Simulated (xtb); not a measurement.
# C2H4SSeSi (SMILES [SiH3][Se]C=C=S) at GFN0-xTB

What is the energy change on altering one bond length of C2H4SSeSi at GFN0-xTB? 

The results are computed with xtb 6.7.1.

16 further runs of the same task are left out: 16 set aside as unsound or not needed.

## Step 1: The molecule

C2H4SSeSi has 9 atoms, charge 0, and is taken as a singlet. As SMILES, `[SiH3][Se]C=C=S`. The shape comes from GFN2-xTB, which is rough for such elements, and wasn't checked as a minimum. This is one conformer, not always the lowest.

Bond lengths: Si1–Se2 2.285 Å, Se2–C3 1.933 Å, C3–C4 1.292 Å, C4–S5 1.562 Å, Si1–H6 1.456 Å, Si1–H7 1.459 Å, Si1–H8 1.458 Å, C3–H9 1.077 Å. Some angles: Si1–Se2–C3 100.7°, Se2–C3–C4 123.2°, C3–C4–S5 177.8°, Se2–Si1–H6 102.3°, Se2–Si1–H7 108.5°, Se2–Si1–H8 108.6°, Se2–C3–H9 112.5°, C4–C3–H9 124.4°, H6–Si1–H7 112.6°, H6–Si1–H8 112.6°.

## Step 2: Energy and gradient at GFN0-xTB

geom.xyz reads:

```xyz
9

Si    -0.03259    -0.93416     1.28606
Se     1.57305    -0.54054    -0.29091
C      0.65572     0.72363    -1.42907
C     -0.53959     1.15233    -1.18947
S     -1.98554     1.63537    -0.84997
H      0.62824    -1.88404     2.17049
H     -1.20143    -1.50344     0.62369
H     -0.35057     0.32361     1.95176
H      1.25271     1.02724    -2.27258
```

Launch:

```bash
$ xtb geom.xyz --uhf 0 --grad --gfn0 -P 1 | tee xtb.out
```

Output:

```text
* xtb version 6.7.1
[...]
[WARNING] Please study the warnings concerning your input carefully
-1- prog_main_parseArguments: The use of '--gfn0' is discouraged, please use '--gfn 0' next time
########################################################################
[...]
          :  # basis functions                  46          :
[...]
          :  # electrons                        28          :
[...]
 Zeroth order Hamiltonian       ...        0 min,  0.000 sec ( 11.716%)
[...]
         ::                     SUMMARY                     ::
         :::::::::::::::::::::::::::::::::::::::::::::::::::::
         :: total energy             -14.760751541331 Eh    ::
         :: gradient norm              0.030710253046 Eh/a0 ::
         :: HOMO-LUMO gap              1.804888949593 eV    ::
         ::.................................................::
         :: H0 energy                -14.876465246730 Eh    ::
         :: repulsion energy           0.168962144855 Eh    ::
         :: electrostat energy        -0.050096822729 Eh    ::
         :: -> Gsolv                   0.000000000000 Eh    ::
         ::    -> Gsasa                0.000000000000 Eh    ::
         ::    -> Gshift               0.000000000000 Eh    ::
         :: dispersion energy         -0.003151616727 Eh    ::
         :: short-range corr.          0.000000000000 Eh    ::
         :: add. restraining           0.000000000000 Eh    ::
         :: total charge              -0.000000000000 e     ::
         :::::::::::::::::::::::::::::::::::::::::::::::::::::
[...]
        14        2.0000           -0.3790829             -10.3154 (HOMO)
        15                         -0.3127544              -8.5105 (LUMO)
[...]
     #   Z          covCN         q      C6AA      α(0)
     1  14 Si       3.632     0.504   137.657    21.722
     2  34 Se       1.891    -0.283   237.126    26.905
     3   6 C        2.890    -0.002    29.607     8.893
     4   6 C        2.005    -0.074    33.614     9.352
     5  16 S        0.989    -0.067   141.676    20.135
     6   1 H        0.920    -0.070     4.618     3.361
     7   1 H        0.919    -0.064     4.451     3.300
     8   1 H        0.920    -0.064     4.443     3.296
     9   1 H        0.926     0.119     1.619     1.990
[...]
     #   Z sym  total        # sym  WBO       # sym  WBO       # sym  WBO
 ---------------------------------------------------------------------------
     1  14 Si   3.703 --     2 Se   0.979     8 H    0.888     7 H    0.888
                             6 H    0.886
     2  34 Se   2.173 --     1 Si   0.979     3 C    0.950     5 S    0.111
     3   6 C    3.899 --     4 C    1.770     2 Se   0.950     9 H    0.938
                             5 S    0.208
     4   6 C    3.872 --     5 S    2.000     3 C    1.770
     5  16 S    2.361 --     4 C    2.000     3 C    0.208     2 Se   0.111
     6   1 H    0.908 --     1 Si   0.886
     7   1 H    0.911 --     1 Si   0.888
     8   1 H    0.911 --     1 Si   0.888
     9   1 H    0.986 --     3 C    0.938
 ---------------------------------------------------------------------------
[...]
          | TOTAL ENERGY              -14.760751541331 Eh   |
          | GRADIENT NORM               0.030710253046 Eh/α |
          | HOMO-LUMO GAP               1.804888949593 eV   |
           -------------------------------------------------
[...]
```

Standard error:

```text
normal termination of xtb
```

Run time: 0.043 s. Hardware: 1 thread of Intel Xeon Platinum 8259CL at 2.50GHz (Skylake/Cascade Lake), shared host.

## Step 3: The distorted shape

mol.coord reads:

```
$coord
      0.458457006465     -2.481975740714      3.075534937007  si
      3.492676861209     -1.738141743539      0.095493530256  se
      1.239131214440      1.367462515563     -2.700550912919  c
     -1.019677319587      2.177588105190     -2.247772533459  c
     -3.752126809489      3.090401412429     -1.606210514148  s
      1.707244721401     -4.276988791974      4.746865413410  h
     -1.750330477043     -3.557759028941      1.823837043838  h
     -0.142438106644     -0.105134912944      4.333525618170  h
      2.367278813580      1.941202264261     -4.294553796302  h
$end
```

Launch:

```bash
$ xtb mol.coord --grad --gfn 0 -c 0 -P 1 > run.log
```

Output, cut to the lines that bear on the results:

```text
* xtb version 6.7.1
[...]
          :  # basis functions                  46          :
[...]
          :  # electrons                        28          :
[...]
 Zeroth order Hamiltonian       ...        0 min,  0.000 sec ( 11.454%)
[...]
         ::                     SUMMARY                     ::
         :::::::::::::::::::::::::::::::::::::::::::::::::::::
         :: total energy             -14.726614295789 Eh    ::
         :: gradient norm              0.038451362123 Eh/a0 ::
         :: HOMO-LUMO gap              0.672473106785 eV    ::
         ::.................................................::
         :: H0 energy                -14.831076373558 Eh    ::
         :: repulsion energy           0.162362182217 Eh    ::
         :: electrostat energy        -0.054923889182 Eh    ::
         :: -> Gsolv                   0.000000000000 Eh    ::
         ::    -> Gsasa                0.000000000000 Eh    ::
         ::    -> Gshift               0.000000000000 Eh    ::
         :: dispersion energy         -0.002976215267 Eh    ::
         :: short-range corr.          0.000000000000 Eh    ::
         :: add. restraining           0.000000000000 Eh    ::
         :: total charge               0.000000000000 e     ::
         :::::::::::::::::::::::::::::::::::::::::::::::::::::
[...]
        14        2.0000           -0.3910753             -10.6417 (HOMO)
        15        0.0000           -0.3663624              -9.9692 (LUMO)
[...]
          | TOTAL ENERGY              -14.726614295789 Eh   |
          | GRADIENT NORM               0.038451362123 Eh/α |
          | HOMO-LUMO GAP               0.672473106785 eV   |
           -------------------------------------------------
[...]
```

Standard error:

```text
normal termination of xtb
```

Wall time 0.042 s (1 thread of Intel Xeon Platinum 8259CL at 2.50GHz (Skylake/Cascade Lake), shared host).

## Step 4: Results

At GFN0-xTB:

| quantity | value |
| --- | --- |
| first shape: total energy | -14.76075 Eh |
| first shape: dipole moment | 1.58 D |
| first shape: HOMO energy | -10.32 eV |
| first shape: LUMO energy | -8.51 eV |
| first shape: HOMO–LUMO gap | 1.80 eV |
| first shape: dispersion energy | -8.27 kJ/mol |
| first shape: largest force on an atom | 1.232 eV/Å |
| first shape: mean polarisability (D4 model) | 99.0 bohr³ |
| distorted shape: total energy | -14.72661 Eh |
| distorted shape: dipole moment | 2.95 D |
| distorted shape: HOMO energy | -10.64 eV |
| distorted shape: LUMO energy | -9.97 eV |
| distorted shape: HOMO–LUMO gap | 0.67 eV |
| distorted shape: dispersion energy | -7.81 kJ/mol |
| distorted shape: largest force on an atom | 1.667 eV/Å |
| distorted shape: mean polarisability (D4 model) | 98.8 bohr³ |
| energy change with the Se2–C3 bond stretched from 1.933 to 2.512 Å | 0.929 eV |

**Reading.** With the Se2–C3 bond stretched from 1.933 to 2.512 Å the energy rises by 0.93 eV (89.6 kJ/mol). The first shape isn't relaxed at this level, so the change isn't measured from a minimum. The largest force (first shape) is 1.23 eV/Å: the shape isn't a stationary point for this species at this level.
